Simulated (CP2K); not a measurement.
# ZnHBrO (SMILES [OH][Zn][Br]): levels of theory compared

We compute a comparison of 3 runs (AM1, MNDO, GFN1-xTB) of ZnHBrO. 

The results are computed with CP2K 2026.2.

4 further runs of the same task are left out: 1 that didn't finish, 3 set aside as unsound or not needed.

## 1. Starting point

The species is ZnHBrO (4 atoms), meant as a singlet with charge 0. SMILES: `[OH][Zn][Br]`. Geometry: relaxed at PBE0-D4/def2-TZVP.

Bond lengths: O1–Zn2 1.769 Å, Zn2–Br3 2.221 Å, O1–H4 0.959 Å. Angles: O1–Zn2–Br3 176.2°, Zn2–O1–H4 115.5°.

## 2. Energy and gradient at AM1 (run 1)

qs.inp

```
&FORCE_EVAL
   METHOD Quickstep
   &DFT
      ! Quickstep
      &QS
         METHOD AM1
         EPS_DEFAULT 1.0E-10
         &SE
            &COULOMB
               CUTOFF [angstrom] 50
               RC_RANGE [angstrom] 0
            &END COULOMB
            &EXCHANGE
               CUTOFF [angstrom] 50
               RC_RANGE [angstrom] 0
            &END EXCHANGE
         &END SE
      &END QS
      &POISSON
         PERIODIC NONE
         POISSON_SOLVER ANALYTIC
      &END POISSON
      ! self-consistent field
      &SCF
         SCF_GUESS ATOMIC
         EPS_SCF 1.0E-06
         MAX_SCF 80
         ADDED_MOS 8
         &DIAGONALIZATION
            ALGORITHM STANDARD
         &END DIAGONALIZATION
         &MIXING
            METHOD DIRECT_P_MIXING
            ALPHA 0.4
         &END MIXING
         &SMEAR ON
            METHOD FERMI_DIRAC
            ELECTRONIC_TEMPERATURE [K] 300
         &END SMEAR
      &END SCF
      ! extra output
      &PRINT
         &MOMENTS
            PERIODIC F
            REFERENCE COM
            MAX_MOMENT 1
         &END MOMENTS
         &MO ON
            ENERGIES T
            OCCUPATION_NUMBERS T
            NDIGITS 6
            &EACH
               QS_SCF 0
            &END EACH
            ADD_LAST NUMERIC
         &END MO
         &HIRSHFELD OFF
         &END HIRSHFELD
      &END PRINT
   &END DFT
   ! atoms, cell and kinds
   &SUBSYS
      &CELL
         ABC 19.5 18.3 18.1
         PERIODIC NONE
      &END CELL
      &COORD
         UNIT bohr
         O     -1.6746753     1.7325009    -0.7092142
         Zn     0.7294343    -0.2653175     0.4762110
         Br     3.8342543    -2.5592561     2.1217845
         H     -2.7841335     0.9779333    -1.9271427
      &END COORD
      &TOPOLOGY
         &CENTER_COORDINATES
         &END CENTER_COORDINATES
      &END TOPOLOGY
   &END SUBSYS
   &PRINT
      &FORCES ON
      &END FORCES
   &END PRINT
&END FORCE_EVAL

&GLOBAL
   PROJECT qs
   RUN_TYPE ENERGY_FORCE
   PRINT_LEVEL MEDIUM
&END GLOBAL
```

Launch:

```
$ OMP_NUM_THREADS=1 cp2k.psmp -i qs.inp > qs.out 2>&1
```

Log:

```text
CP2K| version string:                                       CP2K version 2026.2
[...]
 GLOBAL| Method name                                                        CP2K
[...]
 GLOBAL| Run type                                                   ENERGY_FORCE
[...]
                             - Atoms:                                          4
[...]
                             - Spherical basis functions:                     13
[...]
 Number of electrons:                                                         16
[...]
     1 P_Mix/Diag. 0.40E+00    0.0     0.55365133       -23.7785432130 -2.38E+01
[...]
    18 DIIS/Diag.  0.13E-06    0.0     0.00000036       -26.4235896523 -3.72E-12
  *** SCF run converged in    18 steps ***
  Core-core repulsion energy [eV]:                            423.95337381725795
  Core Hamiltonian energy [eV]:                             -1222.37107195969907
  Two-electron integral energy [eV]:                          158.79051449013079
  Electronic energy [eV]:                                   -1142.97581471463377
  Electronic entropic energy:                                  -0.00000000000000
  Fermi energy:                                                -0.05413733440464
  Total energy [eV]:                                         -719.02244089737576
  Atomic reference energy [eV]:                               717.44346593737805
  Heat of formation [kcal/mol]:                               -36.41203047531651
[...]
 SE_DIPOLE| Moment [Debye]          1.48164430       0.31429002       1.34916476
 SE_DIPOLE| Derivative [a.u.]       0.00000000       0.00000000       0.00000000
 ENERGY| Total FORCE_EVAL ( QS ) energy [hartree]            -26.423589652319027
[...]
```

It took 0.46 s on 1 thread of Arm Neoverse N1, shared host; peak memory 0.14 GiB.

## 3. Energy and forces at MNDO (run 2)

gas.inp

```
&GLOBAL
   PROJECT_NAME gas
   RUN_TYPE ENERGY_FORCE
   PRINT_LEVEL MEDIUM
&END GLOBAL
&FORCE_EVAL
   METHOD QUICKSTEP
   &DFT
      &QS
         METHOD MNDO
         EPS_DEFAULT 1.0E-10
         &SE
            &COULOMB
               CUTOFF [angstrom] 50
               RC_RANGE [angstrom] 0
            &END COULOMB
            &EXCHANGE
               CUTOFF [angstrom] 50
               RC_RANGE [angstrom] 0
            &END EXCHANGE
         &END SE
      &END QS
      &POISSON
         PERIODIC NONE
         POISSON_SOLVER ANALYTIC
      &END POISSON
      &SCF
         SCF_GUESS ATOMIC
         EPS_SCF 1.0E-07
         MAX_SCF 30
         &OT
            MINIMIZER DIIS
            PRECONDITIONER FULL_ALL
         &END OT
         &OUTER_SCF
            EPS_SCF 1.0E-07
            MAX_SCF 10
         &END OUTER_SCF
      &END SCF
      &PRINT
         &MOMENTS
            PERIODIC F
            REFERENCE COM
            MAX_MOMENT 1
         &END MOMENTS
         &MO_CUBES
            NLUMO 3
            NHOMO -1
            WRITE_CUBE F
         &END MO_CUBES
         &HIRSHFELD OFF
         &END HIRSHFELD
      &END PRINT
   &END DFT
   &SUBSYS
      &CELL
         ABC 15.5 14.3 14.1
         PERIODIC NONE
      &END CELL
      &COORD
         O     -0.886200     0.916800    -0.375300
         Zn     0.386000    -0.140400     0.252000
         Br     2.029000    -1.354300     1.122800
         H     -1.473300     0.517500    -1.019800
      &END COORD
      &TOPOLOGY
         &CENTER_COORDINATES
         &END CENTER_COORDINATES
      &END TOPOLOGY
   &END SUBSYS
   &PRINT
      &FORCES ON
      &END FORCES
   &END PRINT
&END FORCE_EVAL
```

Launch:

```
$ OMP_NUM_THREADS=1 cp2k.psmp -i gas.inp > gas.out 2>&1
```

Log:

```text
CP2K| version string:                                       CP2K version 2026.2
[...]
 GLOBAL| Method name                                                        CP2K
[...]
 GLOBAL| Run type                                                   ENERGY_FORCE
[...]
                             - Atoms:                                          4
[...]
                             - Spherical basis functions:                     13
[...]
 Number of electrons:                                                         16
[...]
     1 OT DIIS     0.15E+00    0.0     0.36192648       -24.2316666790 -2.42E+01
[...]
     3 OT DIIS     0.15E+00    0.0     0.00000003       -26.2884097963 -2.70E-13
  *** SCF run converged in     3 steps ***
  Core-core repulsion energy [eV]:                            424.65525975760647
  Core Hamiltonian energy [eV]:                             -1216.18217649772782
  Two-electron integral energy [eV]:                          152.36581359109283
  Electronic energy [eV]:                                   -1139.99926970218121
  Total energy [eV]:                                         -715.34400994457485
  Atomic reference energy [eV]:                               713.68874915737820
  Heat of formation [kcal/mol]:                               -38.17122358171456
[...]
 SE_DIPOLE| Moment [Debye]          1.64642573       0.11220657       1.40434933
 SE_DIPOLE| Derivative [a.u.]       0.00000000       0.00000000       0.00000000
 *** WARNING in qs_scf_post_se.F:140 :: Printing of MO cube files not ***
 *** implemented for Semi-Empirical method.                           ***
 ENERGY| Total FORCE_EVAL ( QS ) energy [hartree]            -26.288409796263288
[...]
```

Wall time 0.85 s (1 thread of Arm Neoverse N1, shared host); peak memory 0.14 GiB.

## 4. Energy and forces at GFN1-xTB (run 3)

qs.inp

```
&GLOBAL
    PROJECT_NAME qs
    RUN_TYPE ENERGY_FORCE
    PRINT_LEVEL MEDIUM
&END GLOBAL

&FORCE_EVAL
    METHOD QUICKSTEP
    &DFT
        # Quickstep
        &QS
            METHOD XTB
            EPS_DEFAULT 1.0E-10
            &XTB
                GFN_TYPE TBLITE
                &TBLITE
                    METHOD GFN1
                &END TBLITE
                CHECK_ATOMIC_CHARGES F
            &END XTB
        &END QS
        # cluster boundary conditions
        &POISSON
            PERIODIC NONE
            POISSON_SOLVER ANALYTIC
        &END POISSON
        &SCF
            SCF_GUESS MOPAC
            EPS_SCF 1.0E-06
            MAX_SCF 86
            ADDED_MOS 8
            &DIAGONALIZATION
                ALGORITHM STANDARD
            &END DIAGONALIZATION
            &MIXING
                METHOD DIRECT_P_MIXING
                ALPHA 0.4
            &END MIXING
            &SMEAR ON
                METHOD FERMI_DIRAC
                ELECTRONIC_TEMPERATURE [K] 300
            &END SMEAR
        &END SCF
        # extra output
        &PRINT
            &MOMENTS
                PERIODIC F
                REFERENCE COM
                MAX_MOMENT 1
            &END MOMENTS
            &MO ON
                ENERGIES T
                OCCUPATION_NUMBERS T
                NDIGITS 6
                &EACH
                    QS_SCF 0
                &END EACH
                ADD_LAST NUMERIC
            &END MO
            &HIRSHFELD OFF
            &END HIRSHFELD
        &END PRINT
    &END DFT
    # atoms, cell and kinds
    &SUBSYS
        &CELL
            ABC 11.5 10.3 10.1
            PERIODIC NONE
        &END CELL
        &COORD
            O      4.585950     6.285550     4.623200
            Zn     5.858150     5.228350     5.250500
            Br     7.501150     4.014450     6.121300
            H      3.998850     5.886250     3.978700
        &END COORD
    &END SUBSYS
    # extra output
    &PRINT
        &FORCES ON
        &END FORCES
    &END PRINT
&END FORCE_EVAL
```

Launch:

```
$ OMP_NUM_THREADS=1 cp2k.psmp -i qs.inp -o qs.out
```

Log:

```text
CP2K| version string:                                       CP2K version 2026.2
[...]
 GLOBAL| Method name                                                        CP2K
[...]
 GLOBAL| Run type                                                   ENERGY_FORCE
[...]
                             - Atoms:                                          4
[...]
                             - Spherical basis functions:                     19
[...]
 Number of electrons:                                                         16
[...]
  *** SCF run converged in    13 steps ***
[...]
  Fermi energy:                                                -0.28525815754648
[...]
 TB_DIPOLE| Moment [Debye]          0.32723956      -1.74046706      -0.42633107
 TB_DIPOLE| Derivative [a.u.]       0.00000000       0.00000000       0.00000000
[...]
 ENERGY| Total FORCE_EVAL ( QS ) energy [hartree]             -9.944857452725723
 FORCES| Atomic forces [hartree/bohr]
 FORCES|   Atom     x               y               z               |f|
 FORCES|      1  5.35939420E-03 -7.11470459E-03  1.57776322E-03   9.04607453E-03
 FORCES|      2 -1.28023252E-02  9.46017479E-03 -6.78432032E-03   1.73037984E-02
 FORCES|      3  8.02706898E-03 -5.10369526E-03  4.58519038E-03   1.05596171E-02
 FORCES|      4 -5.84137957E-04  2.75822506E-03  6.21366719E-04   2.88706066E-03
 FORCES| Sum    -5.35595873E-17  9.97465999E-18 -6.12574227E-17
 FORCES| Total atomic force                                       8.19792356E-17
[...]
```

Run time: 0.46 s. Hardware: 1 thread of Arm Neoverse N1, shared host; peak memory 0.14 GiB.

## 5. All runs side by side

| run | level | SCF convergence threshold | iteration cap | energy (Eh) | dipole moment (D) | HOMO energy (eV) | LUMO energy (eV) | wall time |
| --- | --- | --- | --- | --- | --- | --- | --- | --- |
| 1 | AM1 | 1e-06 | 80 | -26.423590 | 2.03 | -11.23 | -0.58 | 0.46 s |
| 2 | MNDO | 1e-07 | 30 | -26.288410 | 2.17 | – | – | 0.85 s |
| 3 | GFN1-xTB | 1e-06 | 86 | -9.944857 | 1.82 | -11.76 | -6.87 | 0.46 s |

## 6. What came out

```
                                        quantity        value
                             run 3: total energy  -9.94486 Eh
run 3: dipole moment (from atomic charges alone)       1.82 D
                              run 3: HOMO energy    -11.76 eV
                              run 3: LUMO energy     -6.87 eV
                            run 3: HOMO–LUMO gap      4.89 eV
                 run 3: largest force on an atom   0.890 eV/Å
```

The dipole moment (its size) runs from 1.82 D (GFN1-xTB) to 2.17 D (MNDO). Some of these are taken from atomic charges alone. Force-field and semi-empirical energies have zeros of their own, so their totals don't compare. All runs together took 1.8 s, the longest 0.85 s.
